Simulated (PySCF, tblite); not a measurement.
**C₅H₁₄AlNSi₂: geometry, infrared bands and NMR shifts**

What infrared bands and NMR shifts should C₅H₁₄AlNSi₂ (`C[C@@H]1[SiH2][N]([AlH2])[Si@H]1C1CC1`) show?

The runs use tblite 0.8.0 and PySCF 2.14.0, with density-fitted response routines of our own; the level of theory stands in each step. All values are computed, except where a source is named. Atoms count from 0, in the outputs and in this text.

## 1. Starting geometry

23 atoms, charge 0, multiplicity 1; geometry from: force field or distance geometry start.

Bonds of the start (Å): C0–C1 1.49, C1–Si2 1.87, Si2–N3 1.79, N3–Al4 1.88, N3–Si5 1.80, Si5–C6 1.82, C6–C7 1.52, C7–C8 1.53, Si5–C1 1.84, C8–C6 1.50, C0–H9 1.12, C0–H10 1.11, C0–H11 1.11, C1–H12 1.12, Si2–H13 1.45, Si2–H14 1.47, Al4–H15 1.60, Al4–H16 1.61, Si5–H17 1.47, C6–H18 1.11, C7–H19 1.10, C7–H20 1.11, C8–H21 1.10, C8–H22 1.11.

## 2. Optimising the geometry with GFN2-xTB

What the job is given:

```
{"job": {"kind": "relax", "xc": "GFN2-xTB", "basis": "xTB"}, "charge": 0, "multiplicity": 1}
C     -2.180400    -1.707800    -0.349400
C     -1.388500    -0.737100     0.462100
Si    -2.016800     1.024400     0.487400
N     -0.287600     1.472900     0.659500
Al     0.217000     3.131800    -0.059600
Si    -0.034100     0.095100    -0.472800
C      1.618600    -0.658400    -0.539000
C      2.683300    -0.185200     0.438800
C      2.160300    -1.623600     0.473400
H     -2.424000    -2.637300     0.224200
H     -1.564100    -1.975000    -1.231500
H     -3.119500    -1.215500    -0.694200
H     -1.171500    -1.026100     1.522900
H     -2.880400     1.364300     1.600700
H     -2.500700     1.384000    -0.849200
H      1.693200     3.262800    -0.658000
H     -0.875800     4.267700    -0.366000
H     -0.524100     0.508900    -1.800100
H      2.014800    -0.818000    -1.566900
H      2.401300     0.391200     1.333000
H      3.680200    -0.020200    -0.028700
H      1.575300    -1.943400     1.348100
H      2.918700    -2.328800     0.075400
```

Run with:

```console
OMP_NUM_THREADS=1 python probes_run.py task.json out
```

One launch serves the whole session: the jobs run in the order shown.

Standard output:

```text
step      E/eV     max force
  0    -687.14149    1.772
  1    -687.43752    1.345
  2    -687.63216    0.811
  3    -687.71820    0.673
  4    -687.83276    0.853
  5    -687.90000    0.602
  6    -687.95080    0.567
  7    -687.99580    0.574
  8    -688.04102    0.470
  9    -688.08286    0.504
 10    -688.11690    0.368
 11    -688.14043    0.294
 12    -688.16186    0.416
 13    -688.19337    0.551
 14    -688.23537    0.519
 15    -688.27045    0.328
 16    -688.28833    0.304
 17    -688.30284    0.298
 18    -688.32130    0.303
 19    -688.34573    0.411
 20    -688.37148    0.424
 21    -688.39167    0.305
 22    -688.40522    0.277
 23    -688.41550    0.200
 24    -688.42515    0.205
 25    -688.43309    0.174
 26    -688.44003    0.212
 27    -688.44732    0.210
 28    -688.45481    0.192
 29    -688.46144    0.213
 30    -688.46714    0.201
 31    -688.47320    0.207
 32    -688.48115    0.198
 33    -688.48872    0.171
 34    -688.49430    0.153
 35    -688.50055    0.218
 36    -688.50812    0.217
 37    -688.51738    0.193
 38    -688.52630    0.188
 39    -688.53397    0.206
 40    -688.54031    0.233
 41    -688.54683    0.191
 42    -688.55492    0.217
 43    -688.56354    0.232
 44    -688.57122    0.214
 45    -688.57816    0.217
 46    -688.58582    0.187
 47    -688.59422    0.197
 48    -688.60166    0.193
 49    -688.60617    0.201
 50    -688.60978    0.182
 51    -688.61307    0.131
 52    -688.61836    0.128
 53    -688.62170    0.120
 54    -688.62670    0.140
 55    -688.62993    0.111
 56    -688.63216    0.095
 57    -688.63393    0.108
 58    -688.63646    0.141
 59    -688.63928    0.122
 60    -688.64185    0.092
 61    -688.64361    0.092
 62    -688.64513    0.116
 63    -688.64688    0.117
 64    -688.64966    0.123
 65    -688.65229    0.105
 66    -688.65489    0.108
 67    -688.65709    0.119
 68    -688.65922    0.119
 69    -688.66099    0.134
 70    -688.66246    0.117
 71    -688.66364    0.105
 72    -688.66493    0.060
 73    -688.66585    0.080
 74    -688.66724    0.094
 75    -688.66843    0.079
 76    -688.66967    0.098
 77    -688.67079    0.093
 78    -688.67189    0.060
 79    -688.67284    0.064
 80    -688.67363    0.066
 81    -688.67435    0.087
 82    -688.67512    0.078
 83    -688.67590    0.069
 84    -688.67657    0.065
 85    -688.67706    0.047
 86    -688.67749    0.041
 87    -688.67801    0.070
 88    -688.67894    0.092
 89    -688.68004    0.082
 90    -688.68100    0.055
 91    -688.68158    0.043
 92    -688.68200    0.041
 93    -688.68237    0.037
 94    -688.68267    0.035
 95    -688.68288    0.024
 96    -688.68301    0.021
 97    -688.68311    0.022
 98    -688.68322    0.028
 99    -688.68336    0.032
100    -688.68353    0.036
101    -688.68370    0.039
102    -688.68388    0.032
103    -688.68408    0.033
104    -688.68436    0.035
105    -688.68475    0.048
106    -688.68523    0.066
107    -688.68581    0.064
108    -688.68648    0.074
109    -688.68721    0.071
110    -688.68790    0.060
111    -688.68847    0.061
112    -688.68901    0.062
113    -688.68967    0.062
114    -688.69064    0.081
115    -688.69201    0.099
116    -688.69382    0.096
117    -688.69621    0.158
118    -688.69928    0.186
119    -688.70253    0.148
120    -688.70510    0.101
121    -688.68328    0.557
122    -688.70738    0.083
123    -688.70840    0.066
124    -688.71252    0.126
125    -688.71499    0.091
126    -688.71886    0.098
127    -688.72249    0.108
128    -688.72432    0.117
129    -688.72641    0.116
130    -688.72914    0.123
131    -688.73375    0.136
132    -688.73680    0.133
133    -688.73941    0.118
134    -688.74238    0.144
135    -688.74614    0.166
136    -688.74987    0.131
137    -688.75350    0.111
138    -688.75605    0.117
139    -688.75818    0.095
140    -688.75768    0.180
141    -688.76160    0.103
142    -688.76298    0.104
143    -688.76563    0.130
144    -688.76736    0.103
145    -688.76869    0.070
146    -688.76963    0.067
147    -688.77047    0.068
148    -688.77168    0.089
149    -688.77272    0.074
150    -688.77356    0.076
151    -688.77437    0.064
152    -688.77518    0.081
153    -688.77591    0.080
154    -688.77679    0.057
155    -688.77751    0.063
156    -688.77800    0.057
157    -688.77851    0.061
158    -688.77904    0.062
159    -688.77960    0.058
160    -688.78009    0.050
161    -688.78052    0.044
162    -688.78099    0.042
163    -688.78154    0.051
164    -688.78214    0.059
165    -688.78274    0.062
166    -688.78339    0.061
167    -688.78425    0.071
168    -688.78559    0.115
169    -688.78753    0.150
170    -688.78995    0.163
171    -688.78926    0.188
172    -688.79460    0.129
173    -688.79741    0.129
174    -688.80629    0.218
175    -688.81136    0.193
176    -688.82035    0.212
177    -688.82807    0.212
178    -688.83424    0.238
179    -688.83705    0.214
180    -688.84352    0.142
181    -688.84711    0.094
182    -688.85191    0.120
183    -688.85442    0.109
184    -688.85708    0.094
185    -688.85872    0.093
186    -688.85992    0.057
187    -688.86075    0.065
188    -688.86133    0.042
189    -688.86182    0.053
190    -688.86229    0.042
191    -688.86275    0.046
192    -688.86327    0.042
193    -688.86395    0.067
194    -688.86500    0.090
195    -688.86648    0.103
196    -688.86808    0.102
197    -688.86948    0.076
198    -688.87076    0.074
199    -688.87214    0.090
200    -688.87354    0.087
201    -688.87466    0.064
202    -688.87542    0.054
203    -688.87612    0.050
204    -688.87702    0.074
205    -688.87836    0.090
206    -688.87991    0.085
207    -688.88135    0.082
208    -688.88255    0.069
209    -688.88365    0.071
210    -688.88470    0.073
211    -688.88578    0.072
212    -688.88680    0.062
213    -688.88766    0.050
214    -688.88840    0.061
215    -688.88908    0.066
216    -688.88966    0.053
217    -688.89018    0.046
218    -688.89066    0.058
219    -688.89117    0.052
220    -688.89170    0.041
221    -688.89218    0.043
222    -688.89272    0.052
223    -688.89325    0.053
224    -688.89371    0.051
225    -688.89406    0.040
226    -688.89440    0.050
227    -688.89479    0.064
228    -688.89528    0.057
229    -688.89579    0.058
230    -688.89625    0.042
231    -688.89661    0.041
232    -688.89690    0.040
233    -688.89719    0.037
234    -688.89751    0.033
235    -688.89791    0.034
236    -688.89830    0.033
237    -688.89856    0.033
238    -688.89874    0.025
239    -688.89888    0.025
240    -688.89903    0.024
241    -688.89916    0.021
242    -688.89929    0.026
243    -688.89944    0.028
244    -688.89963    0.031
245    -688.89985    0.027
246    -688.90005    0.032
247    -688.90023    0.031
248    -688.90042    0.032
249    -688.90062    0.029
250    -688.90084    0.036
251    -688.90105    0.030
252    -688.90123    0.024
253    -688.90135    0.026
254    -688.90143    0.023
255    -688.90149    0.020
256    -688.90154    0.015
257    -688.90159    0.016
258    -688.90164    0.017
259    -688.90169    0.017
260    -688.90173    0.016
261    -688.90179    0.020
262    -688.90185    0.019
263    -688.90190    0.017
264    -688.90195    0.013
265    -688.90198    0.012
266    -688.90202    0.018
267    -688.90206    0.023
268    -688.90211    0.019
269    -688.90215    0.015
270    -688.90218    0.013
271    -688.90221    0.013
272    -688.90223    0.014
273    -688.90225    0.009
```

Wall time 6.4 s (1 thread of Arm Neoverse N1, shared host); peak memory 0.18 GiB.

The steps of the relaxation: (not every step is listed)

```
step  energy from step 0 (eV)  largest force (eV/Å)
   0                   0.0000                1.7722
   1                  -0.2960                1.3446
   2                  -0.4907                0.8106
   3                  -0.5767                0.6733
   4                  -0.6913                0.8532
   5                  -0.7585                0.6018
   6                  -0.8093                0.5669
   7                  -0.8543                0.5739
   8                  -0.8995                0.4698
  34                  -1.3528                0.1526
  60                  -1.5004                0.0921
  86                  -1.5360                0.0406
 112                  -1.5475                0.0621
 138                  -1.6146                0.1166
 164                  -1.6407                0.0594
 190                  -1.7208                0.0422
 216                  -1.7482                0.0533
 242                  -1.7578                0.0256
 268                  -1.7606                0.0192
 269                  -1.7607                0.0151
 270                  -1.7607                0.0128
 271                  -1.7607                0.0127
 272                  -1.7607                0.0145
 273                  -1.7608                0.0086
```

Close pairs (by a distance rule), those that changed most:

```
   bond  before (Å)  after (Å)  change (Å)
Si2–Si5       2.391      2.640      +0.249
 N3–Al4       1.877      1.801      -0.076
 C1–Si5       1.844      1.917      +0.073
 Si5–C6       1.818      1.880      +0.063
Al4–H16       1.606      1.552      -0.054
 C1–Si2       1.870      1.921      +0.051
Al4–H15       1.598      1.548      -0.050
  C7–C8       1.531      1.488      -0.043
```

The final coordinates are the input of the step that follows.

## 3. Vibrational analysis with GFN2-xTB

What the job is given:

```
{"job": {"kind": "ir", "xc": "GFN2-xTB", "basis": "xTB"}, "charge": 0, "multiplicity": 1}
C     -2.659254    -1.774608    -0.727372
C     -1.606604    -1.102814     0.140001
Si    -2.009785     0.607819     0.916651
N     -0.475527     1.181806     0.255074
Al     0.752382     2.477716     0.493317
Si    -0.142369    -0.238909    -0.745749
C      1.646628    -0.761244    -0.495973
C      2.644902     0.356409    -0.504680
C      2.344042    -0.355163     0.766583
H     -3.511182    -2.090541    -0.126873
H     -2.250987    -2.653170    -1.225412
H     -3.020095    -1.091161    -1.491907
H     -1.273223    -1.819390     0.892634
H     -2.067529     0.701153     2.374945
H     -3.141346     1.282973     0.280874
H      1.501554     2.657114     1.835864
H      0.942573     3.562432    -0.599635
H     -0.359687     0.004831    -2.180962
H      1.971867    -1.689271    -0.948242
H      2.244761     1.370360    -0.615138
H      3.606529     0.221801    -0.977725
H      1.758865     0.182631     1.506664
H      3.098731    -1.003790     1.187138
```

Standard output:

```text
mode    cm-1     km/mol
  1      45.5      0.29
  2      73.7      0.01
  3     100.6      1.42
  4     122.2      3.04
  5     132.7      0.06
  6     195.2      4.17
  7     205.1      0.25
  8     208.9      0.01
  9     248.2      0.87
 10     266.5      0.21
 11     278.8      1.82
 12     319.6      0.45
 13     358.6      8.68
 14     451.4     12.71
 15     458.9     35.62
 16     465.1     38.73
 17     527.3     84.59
 18     545.7     41.76
 19     578.0    185.33
 20     615.3     63.33
 21     646.6    134.89
 22     664.8     13.29
 23     688.5    225.00
 24     735.4    185.20
 25     772.1    263.33
 26     786.6     36.85
 27     801.2    483.23
 28     813.3    227.92
 29     838.7     15.73
 30     957.0    277.77
 31     960.9     96.06
 32     989.9     24.84
 33     993.1     12.54
 34     996.2     96.45
 35    1004.4     74.17
 36    1052.2      4.68
 37    1066.5      1.75
 38    1094.9      1.43
 39    1109.4      8.22
 40    1120.3     10.87
 41    1140.7      1.08
 42    1226.7      1.38
 43    1282.0      4.16
 44    1337.4     20.18
 45    1412.5      0.80
 46    1413.8      0.32
 47    1465.7      2.25
 48    1510.0      2.75
 49    1511.8      1.60
 50    1744.5    414.69
 51    1763.5    188.25
 52    2181.5    315.33
 53    2238.7    573.62
 54    2259.1    240.02
 55    2877.6    143.00
 56    2950.4     34.41
 57    3000.8     37.25
 58    3001.2     27.65
 59    3010.3     54.63
 60    3034.2     33.19
 61    3042.3     36.40
 62    3073.1     18.73
 63    3083.7     60.73
```

Run time: 2.8 s. Hardware: 1 thread of Arm Neoverse N1, shared host; peak memory 0.18 GiB.

Which atoms move in the most intense modes:

```
cm⁻¹  km/mol                                  atoms
 772   263.3                     H14 43 %, H13 43 %
 801   483.2            N3 26 %, H15 23 %, H16 23 %
 813   227.9  N3 24 %, H15 23 %, H16 19 %, Si5 16 %
 957   277.8                                N3 55 %
1744   414.7                     H16 79 %, H15 16 %
2182   315.3                               H17 96 %
2239   573.6                     H14 54 %, H13 41 %
2259   240.0                     H13 55 %, H14 43 %
```

(Part 1 of 2 ends here.)
